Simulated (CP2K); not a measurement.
The system is CdO2.

```
Cd O
1.0
     3.47623    0.00000    0.00000
    -1.73811    3.01050    0.00000
     0.00000    0.00000    4.14808
Cd O
1 2
Direct
  0.00000 0.00000 0.00000
  0.33333 0.66667 0.24422
  0.66667 0.33333 0.75578
```

The cell comes from a database or a generator and needn't be the stable form of this composition.

```yaml
Program: CP2K 2026.2
Task: single point
Functional: PBEsol
Potentials_or_basis: POTENTIAL_UZH Cd GTH-PBE-q12, O GTH-PBE-q6; TZVP-MOLOPT-PBE-GTH basis
Density_cutoff: 8163 eV
k_mesh: 9 × 9 × 7
Occupations: fermi-dirac, width 0.05 eV
Spin: no spin polarisation
```

On this cell: pressure -8.8 GPa; largest force 0.112 eV/Å; band gap on the k mesh none (metal or under the smearing width).

The same run follows on a disturbed copy (atoms moved at random, drawn with an rms of 0.05 Å):

```
CELL_PARAMETERS angstrom
3.47623 0.00000 0.00000
-1.73811 3.01050 0.00000
0.00000 0.00000 4.14808
ATOMIC_POSITIONS crystal
Cd 0.99450 0.00472 0.99246
O 0.34136 0.66529 0.24291
O 0.68025 0.34163 0.74211
```

Problem. What changes?

Solution. The energy (extrapolated to zero smearing) moves by +9.0 meV/atom; pressure -9.6 GPa; largest force 0.538 eV/Å; band gap on the k mesh none (metal or under the smearing width).

Forces on the atoms (eV/Å):
```
Cd   0.537 -0.038  0.002
O   -0.271  0.013 -0.220
O   -0.270  0.043  0.230
```

Stress tensor (GPa, compression positive):
```
-9.52  0.00  0.03
 0.00 -9.75  0.02
 0.03  0.02 -9.50
```

Caveats: the potentials were made for another functional, which shifts forces and pressure; the basis of atomic orbitals isn't converged, which shifts pressures, moduli and gaps.

Time and hardware: of two timed runs behind this (PBEsol single point; inputs of 3 atoms), the shorter took 57 s of wall time and the longer 76 s, on one thread of Arm Neoverse V1. Launch command: `OMP_NUM_THREADS=1 cp2k.psmp -i cdo2_scf.inp -o cdo2_scf.out`. The hosts were shared, so the times are rough.
